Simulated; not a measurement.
**Si2Os3Ru: a trial structure relaxed**

Aim: relax a trial structure of Si2Os3Ru and see where it ends.

Program: an electronic-structure code. Level of theory: DFT PBE, scalar-relativistic, plane waves, PAW. These are calculated values, not measurements.

### 1 The system as given

It takes space group P-6m2 (No. 187, hexagonal). Conventional cell: a = 3.004 Å, b = 3.004 Å, c = 12.226 Å, α = 90.00°, β = 90.00°, γ = 120.00°. Si (site symmetry 3m) is surrounded by 3 Ru at 2.61 Å and 3 Os at 2.61 Å. Around Ru (site symmetry -6m2) lie 6 Si at 2.61 Å. Os (site symmetry 3m) has 3 Si at 2.61 Å and 3 Os at 2.82 Å in its first shell of neighbours. Os (site symmetry -6m2) is surrounded by 12 Os at 2.82 to 3.00 Å.

Coordinates:

```
Si Ru Os
1.0
     3.00430    0.00000    0.00000
    -1.50215    2.60180    0.00000
     0.00000    0.00000   12.22573
Si Ru Os
2 1 3
Direct
  0.00000 0.00000 0.84088
  0.00000 0.00000 0.15912
  0.33333 0.66667 0.00000
  0.33333 0.66667 0.31823
  0.66667 0.33333 0.50000
  0.33333 0.66667 0.68177
```

The cell is invented: close-packed layers stacked ABABCB|A (P-6m2, No. 187). Lengths come from tabulated atomic sizes and are only a guess.

### 2 A first look at the guess

Contents of input.yaml:

```yaml
crystal:
  lattice:
    - [3.00429501, 0.0, 0.0]
    - [-1.5021475, 2.6017958, 0.0]
    - [0.0, 0.0, 12.22573189]
  atoms:
    - { symbol: Si, position: [0.0, 0.0, 0.8408849] }
    - { symbol: Si, position: [0.0, 0.0, 0.1591151] }
    - { symbol: Ru, position: [0.33333333, 0.66666667, 0.0] }
    - { symbol: Os, position: [0.33333333, 0.66666667, 0.3182302] }
    - { symbol: Os, position: [0.66666667, 0.33333333, 0.5] }
    - { symbol: Os, position: [0.33333333, 0.66666667, 0.6817698] }
basis:
  ecutwfc: 420
kpoints:
  mp_grid: { grid: [6, 6, 2] }
hamiltonian:
  xc: pbe
scf:
  occupations: { method: gaussian, width: 0.1 }
  lower_state_search: "off"
output:
  forces: true
  stress: true
  eigenvalues: true
```

Run with:

```sh
$ dft run input.yaml --threads 1 --pin off --max-ram 2560MiB --backend cpu --events-out ev --progress --plain --runs-dir out
```

Standard output (excerpt; [...] marks lines left out):

```text
Warning: RAYON_NUM_THREADS=1 ignored (pool sized by the plan → 1); use --threads N
[...]
Pseudopotentials: kind: paw
Pseudopotential: Si, paw, valence charge 4, recommended cutoff 420 eV (normal), Si.paw
Pseudopotential: Ru, paw, valence charge 16, recommended cutoff 420 eV (normal), Ru.paw
Pseudopotential: Os, paw, valence charge 16, recommended cutoff 420 eV (normal), Os.paw
Functional definition: PBE
[...]
Crystal: 6 atoms, lattice volume = 95.563 Å³
Basis set: ecut = 420 eV, 1817 PW (Γ), exchange–correlation on 48×48×180 points (8 copies of the dense FFT grid, shifted against one another)
Bands: 44, of which v1, the nominal top of the filled ones, is band 36 counted from 1 (35 counted from 0)
[...]
SCF converged after 8 iterations
Free energy (F): -41303.100195 eV
[...]
E sigma→0 (E₀):  -41303.075057 eV
Entropy (-TS):   -0.050276 eV (-8.379 meV/atom)
Fermi energy:    17.342478 eV
[...]
--- Forces (eV/Å), atoms counted from 1 ---
  atom   1  Si     0.00000000     0.00000000     0.08569219
  atom   2  Si    -0.00000000     0.00000000    -0.08569219
  atom   3  Ru     0.00000000    -0.00000000     0.00000000
  atom   4  Os    -0.00000000     0.00000000     0.14049113
  atom   5  Os     0.00000000     0.00000000    -0.00000000
  atom   6  Os    -0.00000000     0.00000000    -0.14049113
[...]
--- Stress (GPa, compression-positive) ---
      -29.471408      -0.000000      -0.000000
       -0.000000     -29.471408      -0.000000
       -0.000000      -0.000000     -30.560800
  P = ⅓ Tr σ = -29.8345 GPa (-298.345 kbar)
--- Band table (eV; the first three rows and the last of 14) ---
[...]
```

Wall time 9.2 s (1 thread of Intel Xeon at 2.50GHz (Skylake/Cascade Lake), shared host); peak memory 0.38 GiB.

Read-out: pressure -29.8 GPa, largest force 0.14 eV/Å, gap on this mesh none (metal). A guess like this is first relaxed loosely on the coarse mesh.

[end of part 1 of 3]
